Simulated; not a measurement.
# Mo3W2: properties of a relaxed candidate, part 3 of 4

The task, for Mo3W2: see whether it has a gap, which orbitals make up the states near it and how charge is shared, tighten the relaxation, compute its phonons and get its elastic tensor.

DFT PBE, scalar-relativistic, plane waves, PAW. The steps go on from the part before.

### Step 6. Zone-centre modes

input.yaml reads:

```yaml
crystal:
  lattice:
    - [0.0, 2.243515861, 11.2071136955]
    - [1.5853092843, 0.0, 11.2071136955]
    - [1.5853092843, 2.243515861, 0.0]
  atoms:
    - { symbol: Mo, position: [0.9004680166, 0.9004680166, 0.0995319834] }
    - { symbol: Mo, position: [0.5, 0.5, 0.5] }
    - { symbol: Mo, position: [0.0995319834, 0.0995319834, 0.9004680166] }
    - { symbol: W, position: [0.6996782131, 0.6996782131, 0.3003217869] }
    - { symbol: W, position: [0.3003217869, 0.3003217869, 0.6996782131] }
basis:
  ecutwfc: 420
kpoints:
  mp_grid: { grid: [14, 14, 14] }
hamiltonian:
  xc: pbe
scf:
  occupations: { method: fermi_dirac, width: 0.15 }
output:
  eigenvalues: true
phonons:
  method: dfpt
  eigenvectors: true
```

The run is started by

```sh
$ dft run input.yaml --threads 4 --pin off --max-ram 8192MiB --backend cpu --events-out ev --progress --plain --runs-dir out
```

Standard output:

```text
Warning: crystal.symmetry: narrowed to the stabiliser of the run's FFT grids — unitary ops 8 → 2. A phonons.method: dfpt run fills in the rows of the dynamical matrix that it does not solve by its symmetry operations, which is exact only for operations that map its FFT grids onto themselves: filled in by any other, the frequencies could depend on the order in which like atoms are typed, or, by more than the grids' own error, on where the crystal sits among the grids' points. Excluded: 6 operations. The run can therefore solve more perturbations, solve them on more k-points, or both, and cost more. What has been solved is averaged at the end over the group as it would stand without this narrowing, so modes that an excluded operation of that group ties stay degenerate at the zone centre, at a listed wavevector and on phonons.qmesh. The frequencies solved at two wavevectors that only an excluded operation relates can part slightly; on phonons.qmesh the dispersion is of the mean of their matrices. The dense grid has 80×80×20 points. For the rotation: 6 operations, which mix axes that have unlike numbers of points; another cutoff seldom mends that. The grid is laid along the cell's vectors as typed: typing the cell on vectors that the crystal's rotations map onto one another may mend it. phonons.method: fd is no sure way round: it reduces its displacements by the same operations, its group is not narrowed and it draws no notice of that. dft run --dry-run shows the grid and draws this notice; the count of symmetry operations that it prints for the crystal is that of the run's own SCF. More: phonons.method in the input reference, under Limitations
Warning: RAYON_NUM_THREADS=4 ignored (pool sized by the plan → 4); use --threads N
band count auto-derived: 43 (N_el = 70.0; filled up to band 35; 42 by the electrons, moments and atoms)
Engine: dft, x86_64-unknown-linux-gnu
Pseudopotentials: kind: paw
Pseudopotential: Mo, paw, valence charge 14, recommended cutoff 420 eV (normal), Mo.paw
Pseudopotential: W, paw, valence charge 14, recommended cutoff 420 eV (normal), W.paw
Functional definition: PBE
  parameter kappa = 0.804
  parameter beta = 0.06672455060314922
  exchange = pbe_x(kappa = kappa, mu = beta*pi^2/3)
  correlation = pbe_c(beta = beta)
Crystal: 5 atoms, lattice volume = 79.720 Å³
Basis set: ecut = 420 eV, 1591 PW (Γ), exchange–correlation on 160×160×40 points (8 copies of the dense FFT grid, shifted against one another)
Bands: 43, of which v1, the nominal top of the filled ones, is band 35 counted from 1 (34 counted from 0)
Symmetry: 8 space group operations
k-points: 1376 of 2744 (irreducible under 1 space group operation, time reversal used)
Non-local potential: Mo, projectors of the file, l = 0: 3, l = 1: 2, l = 2: 2, l = 3: 1
Non-local potential: W, projectors of the file, l = 0: 3, l = 1: 2, l = 2: 2, l = 3: 1
PAW form: soft (Blöchl's): semilocal exchange-correlation on the pseudo side does not see the compensation charge
PAW one-centre angular grid: Mo, 590 points (default); XC on 64 Gauss nodes
PAW one-centre angular grid: W, 590 points (default); XC on 64 Gauss nodes
Initial density: superposition of atomic densities (neutral atoms: chi_scale 0, normalization atom), corrected by the library's trained network
Initial wavefunctions: pseudopotential atomic-orbital guess
Functional: x = pbe(κ = 0.804, μ = 0.2195149727645171), c = pbe(β = 0.06672455060314922)
SCF iter   1: F=—  HF=-35637.806149 eV  |F-HF|=—  |Δ(HF+E_count)|=         —  Δρ=2.76e-3  dr2=8.64e-3  ethr=1.77e-3  ⟨swp⟩=6.3  Hψ=506076  notcnv=0  defer=306
automatic band count: the SCF goes on with 51 bands, as 43 were too few: the levels above may hold too much charge
preconditioner: auto → Kerker (q_TF=auto, 2.670 Å⁻¹)  [metal: Δε(μ)=0.002 eV  Ē_g=6.641 eV  σ=0.150 eV  W_gap=0.00  n_scr=24 (ndim 8)  ℏωp=22.8 eV  f_vac=0.000  D(μ)=3.03/eV (n_scr^D=24)]
SCF iter   2: F=—  HF=-35637.805749 eV  |F-HF|=—  |Δ(HF+E_count)|=   4.00e-4  Δρ=1.63e-3  dr2=3.68e-3  ethr=1.23e-5  ⟨swp⟩=1.1  Hψ=81375  notcnv=0  defer=302
SCF iter   3: F=—  HF=-35637.805518 eV  |F-HF|=—  |Δ(HF+E_count)|=   2.31e-4  Δρ=1.86e-4  dr2=1.28e-4  ethr=5.25e-6  ⟨swp⟩=1.0  Hψ=69314  notcnv=0  defer=302
SCF iter   4: F=—  HF=-35637.805511 eV  |F-HF|=—  |Δ(HF+E_count)|=   6.84e-6  Δρ=4.29e-5  dr2=1.23e-5  ethr=1.83e-7  ⟨swp⟩=1.2  Hψ=69768  notcnv=0  defer=302
SCF iter   5: F=—  HF=-35637.805512 eV  |F-HF|=—  |Δ(HF+E_count)|=   1.02e-6  Δρ=1.43e-5  dr2=3.11e-7  ethr=1.75e-8  ⟨swp⟩=1.8  Hψ=74115  notcnv=0  defer=302
SCF iter   6: F=—  HF=-35637.805480 eV  |F-HF|=—  |Δ(HF+E_count)|=   3.20e-5  Δρ=2.56e-6  dr2=6.21e-9  ethr=4.44e-10  ⟨swp⟩=2.1  Hψ=90374  notcnv=0  defer=302
SCF iter   7: F=—  HF=-35637.805480 eV  |F-HF|=—  |Δ(HF+E_count)|=  5.82e-11  Δρ=4.79e-7  dr2=7.18e-10  ethr=8.87e-12  ⟨swp⟩=2.2  Hψ=104142  notcnv=0  defer=302
SCF iter   8: F=—  HF=-35637.805480 eV  |F-HF|=—  |Δ(HF+E_count)|=  2.18e-11  Δρ=1.16e-7  dr2=1.76e-11  ethr=1.03e-12  ⟨swp⟩=1.0  Hψ=69306  notcnv=0  defer=302
SCF iter   9: F=-35637.805480 eV  HF=-35637.805480 eV  |F-HF|=0.00e0  |Δ(HF+E_count)|=  7.28e-12  Δρ=1.95e-8  dr2=4.30e-13  ethr=1.00e-12  ⟨swp⟩=7.7  Hψ=259045  notcnv=0
SCF 1 converged in 9 iterations: F = -35637.805480 eV  dr2 = 4.30e-13
DFPT response loops at Γ: preconditioner auto → Kerker (q_TF=auto, 2.670 Å⁻¹) (partly filled bands, converged f_vac=0.000); β = 1.00, the filter's whole step (`scf.mixing.beta` (0.50) is not read by the response loops under this deck's `scf.mixing.preconditioner`; to damp them name `kerker` or `kerker_dos`, under which they read `scf.mixing.beta`, and type it under 1.00, their step now; both keys bind the ground state too); Broyden in place of MSR1
the response loops of the zone centre start from zero, take more passes and end by a threshold: the memory limit or budget leaves too little room for the subspace of the ground state's own states beside the solves, or none could be made (phonons.method)
```

Wall time 64 min (4 threads of Intel Xeon at 2.50GHz (Skylake/Cascade Lake), shared host).

Time ran out before the run ended; nothing from it is used below.

[end of part 3 of 4]
